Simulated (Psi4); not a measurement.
# SVWN5/6-311+G(d,p) run of BCl2F (dichlorofluoroborane)

What is the vertical singlet–triplet gap of BCl2F (dichlorofluoroborane) at SVWN5/6-311+G**? 

Program for the calculation: Psi4 1.11.

1 further run of the same task is left out (set aside as unsound or not needed).

## (1) The molecule

BCl2F has 4 atoms, charge 0, and is taken as a singlet. As SMILES, `FB(Cl)Cl`. The shape is that of a PBE0-D4/def2-TZVP optimisation.

Bond lengths: F1–B2 1.310 Å, B2–Cl3 1.739 Å, B2–Cl4 1.739 Å. Angles: F1–B2–Cl3 119.3°, F1–B2–Cl4 119.3°, Cl3–B2–Cl4 121.5°.

## (2) A single-point energy at SVWN5/6-311+G(d,p)

bcl2f.xyz reads:

```xyz
4
BCl2F
F      0.114370    -1.165320    -0.781190
B      0.007910    -0.080610    -0.054040
Cl    -1.549540     0.373780     0.571420
Cl     1.427260     0.872140     0.263810
```

calc.py reads:

```python
import psi4

psi4.set_memory('1600 MB')
psi4.set_num_threads(1)
psi4.set_output_file('run.log', False)

with open('bcl2f.xyz') as f:
    atoms = ''.join(f.readlines()[2:])
geom = psi4.geometry('0 1\n' + atoms + 'symmetry c1\nno_reorient\nno_com')

psi4.set_options({
    'basis': '6-311+G**',
    'puream': True,
    'e_convergence': 1e-09,
    'd_convergence': 1e-08,
    'scf_type': 'pk',
    'dft_radial_points': 99,
    'dft_spherical_points': 590,
})

energy_value, wavefunction = psi4.energy('scf', dft_functional={"name": "SVWN5", "x_functionals": {"LDA_X": {}}, "c_functionals": {"LDA_C_VWN": {}}}, return_wfn=True)
psi4.oeprop(wavefunction, 'DIPOLE', 'LOWDIN_CHARGES', 'QUADRUPOLE')
print(f'scf energy: {energy_value:.10f} Eh')
```

On the command line:

```sh
$ python calc.py
```

run.log:

```text
h
    h
    h

    -----------------------------------------------------------------------

    Memory:     1.5 GiB
    Threads:    1
                ecpint, einsums, f̶o̶r̶t̶e̶, gauxc, gcp, g̶d̶m̶a̶, geometric, g̶p̶u̶_̶d̶f̶c̶c̶,
                i̶n̶t̶e̶g̶r̶a̶t̶o̶r̶x̶x̶, i̶p̶i̶, libefp, m̶d̶i̶, m̶p̶2̶d̶, m̶r̶c̶c̶, ooo,
                o̶p̶e̶n̶f̶e̶r̶m̶i̶o̶n̶p̶s̶i̶4̶, pcmsolver, p̶s̶i̶4̶f̶o̶c̶k̶c̶i̶, p̶s̶i̶x̶a̶s̶,
                p̶y̶e̶i̶n̶s̶u̶m̶s̶, r̶e̶s̶p̶, s̶i̶m̶i̶n̶t̶, s̶n̶s̶m̶p̶2̶,
                v̶2̶r̶d̶m̶_̶c̶a̶s̶s̶c̶f̶

   => Loading Basis Set <=

    Name: 6-311+G**
    Role: ORBITAL
    Keyword: BASIS

         ---------------------------------------------------------
                                   SCF
                              RKS Reference
                        1 Threads,   1525 MiB Core
         ---------------------------------------------------------

  ==> Geometry <==

    Molecular point group: c1
    Full point group: C1

    Geometry (in Angstrom), charge = 0, multiplicity = 1:

       Center              X                  Y                   Z               Mass
    ------------   -----------------  -----------------  -----------------  -----------------
         F            0.114370000000    -1.165320000000    -0.781190000000    18.998403162730
         B            0.007910000000    -0.080610000000    -0.054040000000    11.009305360000
         CL          -1.549540000000     0.373780000000     0.571420000000    34.968852682000
         CL           1.427260000000     0.872140000000     0.263810000000    34.968852682000

  Running in c1 symmetry.

  Rotational constants: A =      0.21795  B =      0.10475  C =      0.07075 [cm^-1]
  Rotational constants: A =   6533.98786  B =   3140.31978  C =   2120.95915 [MHz]
  Nuclear repulsion =  181.669072785720488

  Charge       = 0
  Multiplicity = 1
  Electrons    = 48
  Nalpha       = 24
  Nbeta        = 24

  ==> Algorithm <==

  SCF Algorithm Type is PK.
  DIIS enabled.
  MOM disabled.
  Fractional occupation disabled.
  Guess Type is SAD.
  Energy threshold   = 1.00e-09
  Density threshold  = 1.00e-08
  Integral threshold = 1.00e-12

  ==> Primary Basis <==

  Basis Set: 6-311+G**
    Blend: 6-311+G**
    Number of shells: 48
    Number of basis functions: 104
    Number of Cartesian functions: 108
    Spherical Harmonics?: true
    Max angular momentum: 2

  ==> DFT Potential <==

   => LibXC <=

    Version 7.1.2

   => Composite Functional: SVWN5 <=

    Slater exchange
    Vosko, Wilk & Nusair (VWN5)

    Deriv               =              1
    GGA                 =          FALSE
    Meta                =          FALSE

    Exchange Hybrid     =          FALSE
    MP2 Hybrid          =          FALSE

   => Exchange Functionals <=

    1.0000         XC_LDA_X

   => Correlation Functionals <=

    1.0000     XC_LDA_C_VWN

   => LibXC Density Thresholds  <==

    XC_LDA_C_VWN:  1.00E-15
    XC_LDA_X:  1.00E-15

   => Molecular Quadrature <=

    Radial Scheme          =       TREUTLER
    Pruning Scheme         =           NONE
    Nuclear Scheme         =       TREUTLER

    Blocking Scheme        =         OCTREE
    BS radius alpha        =              1
    Pruning alpha          =              1
    Radial Points          =             99
    Spherical Points       =            590
    Total Points           =         227161
    Total Blocks           =           1784
    Max Points             =            256
    Max Functions          =             94
    Weights Tolerance      =       1.00E-15

  ==> Integral Setup <==

  Using in-core PK algorithm.
   Calculation information:
      Number of atoms:                   4
      Number of AO shells:              48
      Number of primitives:             90
      Number of atomic orbitals:       108
      Number of basis functions:       104

      Integral cutoff                 1.00e-12
      Number of threads:                 1

  Performing in-core PK
  Using 29817060 doubles for integral storage.
  We computed 571696 shell quartets total.
  Whereas there are 692076 unique shell quartets.

  ==> DiskJK: Disk-Based J/K Matrices <==

    J tasked:                  Yes
    K tasked:                   No
    wK tasked:                  No
    Memory [MiB]:             1018
    Schwarz Cutoff:          1E-12

  Cached 100.0% of DFT collocation blocks in 0.123 [GiB].

  Minimum eigenvalue in the overlap matrix is 1.0797432659E-03.
  Reciprocal condition number of the overlap matrix is 1.5811206599E-04.
    Using symmetric orthogonalization.

  ==> Pre-Iterations <==

  SCF Guess: Superposition of Atomic Densities via on-the-fly atomic UHF (no occupation information).

   -------------------------
    Irrep   Nso     Nmo
   -------------------------
     A        104     104
   -------------------------
    Total     104     104
   -------------------------

  ==> Iterations <==

                        Total Energy        Delta E     RMS |[F,P]|

   @RKS iter SAD: -1041.27151068921421   -1.04127e+03   0.00000e+00
   @RKS iter   1: -1041.31473516578922   -4.32245e-02   5.32118e-03 DIIS/ADIIS
   @RKS iter   2: -1041.15736159783023    1.57374e-01   8.25457e-03 DIIS/ADIIS
   @RKS iter   3: -1041.42789752393810   -2.70536e-01   1.91112e-03 DIIS/ADIIS
   @RKS iter   4: -1041.44128028758996   -1.33828e-02   3.03843e-04 DIIS/ADIIS
   @RKS iter   5: -1041.44146643381009   -1.86146e-04   1.93859e-04 DIIS/ADIIS
   @RKS iter   6: -1041.44167133072483   -2.04897e-04   2.91495e-05 DIIS
   @RKS iter   7: -1041.44167529387028   -3.96315e-06   4.04107e-06 DIIS
   @RKS iter   8: -1041.44167535709903   -6.32288e-08   7.96794e-07 DIIS
   @RKS iter   9: -1041.44167536027430   -3.17527e-09   1.09671e-07 DIIS
   @RKS iter  10: -1041.44167536033456   -6.02540e-11   9.76658e-09 DIIS
  Energy and wave function converged.

  ==> Post-Iterations <==

   Electrons on quadrature grid:
      Ntotal   =   47.9999999345 ; deviation = -6.549e-08

    Orbital Energies [Eh]
    ---------------------

    Doubly Occupied:

       1A   -100.377725     2A   -100.377724     3A    -24.136386
       4A     -9.179521     5A     -9.179491     6A     -7.038753
       7A     -7.038753     8A     -7.032639     9A     -7.032639
      10A     -7.030222    11A     -7.030222    12A     -6.580279
      13A     -1.155170    14A     -0.813010    15A     -0.784832
      16A     -0.539440    17A     -0.469448    18A     -0.461196
      19A     -0.457081    20A     -0.372136    21A     -0.349801
      22A     -0.334849    23A     -0.320524    24A     -0.300801

    Virtual:

      25A     -0.087588    26A     -0.028869    27A      0.021560
      28A      0.021909    29A      0.032216    30A      0.033528
      31A      0.058536    32A      0.072035    33A      0.084467
      34A      0.085782    35A      0.101758    36A      0.114929
      37A      0.120342    38A      0.129062    39A      0.131332
      40A      0.158128    41A      0.245497    42A      0.262018
      43A      0.270547    44A      0.317635    45A      0.327211
      46A      0.355508    47A      0.362200    48A      0.416281
      49A      0.420172    50A      0.428204    51A      0.438673
      52A      0.444028    53A      0.446041    54A      0.485335
      55A      0.500754    56A      0.657928    57A      0.733364
      58A      0.769055    59A      0.777949    60A      0.782167
      61A      0.797258    62A      0.818253    63A      0.836184
      64A      0.842734    65A      1.027849    66A      1.030602
      67A      1.121509    68A      1.143647    69A      1.176988
      70A      1.247066    71A      1.287555    72A      1.302370
      73A      1.421259    74A      1.436346    75A      1.683020
      76A      1.817239    77A      2.140841    78A      2.143460
      79A      2.160275    80A      2.168974    81A      2.170626
      82A      2.229718    83A      2.384480    84A      2.411367
      85A      3.642591    86A      3.669720    87A      3.832361
      88A      3.912017    89A      4.303803    90A      6.079994
      91A      6.117272    92A      6.229353    93A      9.551925
      94A      9.655447    95A     14.226509    96A     25.600691
      97A     25.663537    98A     25.663635    99A     25.728000
     100A     25.969597   101A     26.144722   102A     66.565268
     103A    215.396025   104A    215.509577

    Final Occupation by Irrep:
              A
    DOCC [    24 ]
    NA   [    24 ]
    NB   [    24 ]

  @RKS Final Energy: -1041.44167536033456

   => Energetics <=

    Nuclear Repulsion Energy =            181.6690727857204877
    One-Electron Energy =               -1803.9143583100371870
    Two-Electron Energy =                 647.8583871309185724
    DFT Exchange-Correlation Energy =     -67.0547769669365152
    Empirical Dispersion Energy =           0.0000000000000000
    VV10 Nonlocal Energy =                  0.0000000000000000
    Total Energy =                      -1041.4416753603345569

Computation Completed

Properties will be evaluated at   0.000000,   0.000000,   0.000000 [a0]

Properties computed using the SCF density matrix

 Multipole Moments:

 ------------------------------------------------------------------------------------
     Multipole            Electronic (a.u.)      Nuclear  (a.u.)        Total (a.u.)
 ------------------------------------------------------------------------------------

 L = 1.  Multiply by 2.5417464519 to convert [e a0] to [Debye]
 Dipole X            :          1.8995188           -1.9083966           -0.0088778
 Dipole Y            :        -19.3542870           19.4447338            0.0904468
 Dipole Z            :        -12.9747013           13.0353308            0.0606295
 Magnitude           :                                                    0.1092491

 ------------------------------------------------------------------------------------

	total time  =          4 seconds =       0.07 minutes

Properties will be evaluated at   0.000000,   0.000000,   0.000000 [a0]
OEProp: No title given, name of density matrix used for the following properties is 'SCF density'

 Multipole Moments:

 ------------------------------------------------------------------------------------
     Multipole            Electronic (a.u.)      Nuclear  (a.u.)        Total (a.u.)
 ------------------------------------------------------------------------------------

 L = 1.  Multiply by 2.5417464519 to convert [e a0] to [Debye]
 Dipole X            :          1.8995188           -1.9083966           -0.0088778
 Dipole Y            :        -19.3542870           19.4447338            0.0904468
 Dipole Z            :        -12.9747013           13.0353308            0.0606295
 Magnitude           :                                                    0.1092491

 L = 2.  Multiply by 1.3450342976 to convert [e a0^2] to [Debye ang]
 Quadrupole XX       :       -296.2937688          269.8528981          -26.4408708
 Quadrupole XY       :        -36.0905968           36.1114365            0.0208397
 Quadrupole XZ       :         33.9253112          -33.7742571            0.1510540
 Quadrupole YY       :       -125.5259463           98.4185486          -27.1073977
 Quadrupole YZ       :        -57.1281919           56.2696483           -0.8585435
 Quadrupole ZZ       :        -70.0952046           43.7130582          -26.3821464
 Traceless XX        :       -132.3221289          132.5247298            0.2026008
 Traceless YY        :         38.4456936          -38.9096197           -0.4639261
 Traceless ZZ        :         93.8764353          -93.6151101            0.2613252

 ------------------------------------------------------------------------------------
  Lowdin Charges: (a.u.)
   Center  Symbol    Alpha    Beta     Spin     Total
       1     F     4.48940  4.48940  0.00000  0.02119
       2     B     2.79937  2.79937  0.00000 -0.59875
       3    CL     8.35561  8.35561  0.00000  0.28878
       4    CL     8.35561  8.35561  0.00000  0.28878

  Total alpha = 24.00000, Total beta = 24.00000, Total charge =  0.00000
```

On the terminal:

```text
scf energy: -1041.4416753603 Eh
```

Wall time 6 s (1 thread of Intel Xeon 6975P-C (Granite Rapids), shared host); peak memory 0.56 GiB.

[end of part 1 of 2]
